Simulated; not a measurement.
From input file to script: AsH₃O₂, SMILES O[AsH]O.

```yaml
crystal:
  periodic: [false, false, false]
  atoms:
    - { symbol: O, position_ang: [-1.1536, -0.5189, -0.2368] }
    - { symbol: As, position_ang: [0.4797, 0.1557, -0.6236] }
    - { symbol: O, position_ang: [0.9905, -0.0472, 1.1087] }
    - { symbol: H, position_ang: [-1.6416, -0.3093, -1.0847] }
    - { symbol: H, position_ang: [0.0496, 1.6323, -0.3899] }
    - { symbol: H, position_ang: [1.3175, -0.9766, 1.1801] }
basis:
  gaussian:
    orbitals: def2-SVP
correlation:
  method: sc_nevpt2
  active_space:
    window:
      electrons: 4
      orbitals: 4
```

`cas_ash3o2.py`
```python
# -*- coding: utf-8 -*-
"""Static correlation in AsH3O2: natural occupations of an active space."""

from dataclasses import dataclass

import dft as az


@dataclass(frozen=True)
class Settings:
    basis: str = "def2-SVP"


settings = Settings()

ash3o2 = (
    az.Crystal.molecule()
    .atom("O", (-1.1536, -0.5189, -0.2368))
    .atom("As", (0.4797, 0.1557, -0.6236))
    .atom("O", (0.9905, -0.0472, 1.1087))
    .atom("H", (-1.6416, -0.3093, -1.0847))
    .atom("H", (0.0496, 1.6323, -0.3899))
    .atom("H", (1.3175, -0.9766, 1.1801))
)

job = (
    ash3o2.calculation()
    .basis(gaussian=settings.basis)
    .correlation(active_electrons=4, active_orbitals=4)
)
for method in ["sc_nevpt2"]:
    report = (job if method is None else job.correlation(method)).run(threads=1).report
    space = report["configurations"]
    state = space["states"][0]
    print(method or "casscf", f"total {report['free_energy_ev'] / 27.211386246:.6f} Ha, active-space state {state['energy']['hartree']:.6f} Ha, mean field {report['reference_energy_ev'] / 27.211386246:.6f} Ha")
    print("  determinants", state["n_determinants"], " natural occupations", [round(n, 3) for n in space["natural_occupations"]])
```

`python cas_ash3o2.py` gives:
```text
RunWarning: the results are in doubt because another end's mean lies 0.376 eV lower, and its corrected mean 0.111 eV higher
sc_nevpt2 total -2385.866335 Ha, active-space state -2385.295306 Ha, mean field -2385.253677 Ha
  determinants 36  natural occupations [1.974, 1.972, 0.029, 0.025]
```
(Warnings from the package without file and line.)

Total energies depend on the basis set; only differences at equal settings carry meaning. The geometry is a force-field or estimated start, not a minimum of this method, and the basis set is short of its limit. The active space starts as a window about the frontier orbitals and is then optimised, not chosen by chemistry. A lower CASSCF solution was found and passed over, so the printed active-space state isn't the lowest. It ran for 9.5 s on 1 thread of Arm Neoverse V1, with other jobs on the host, peak memory 0.23 GiB.

(A comment or docstring line of the script was reworded after the run, the code is as it ran; lines on the test bed's own set-up are left out of the output.)
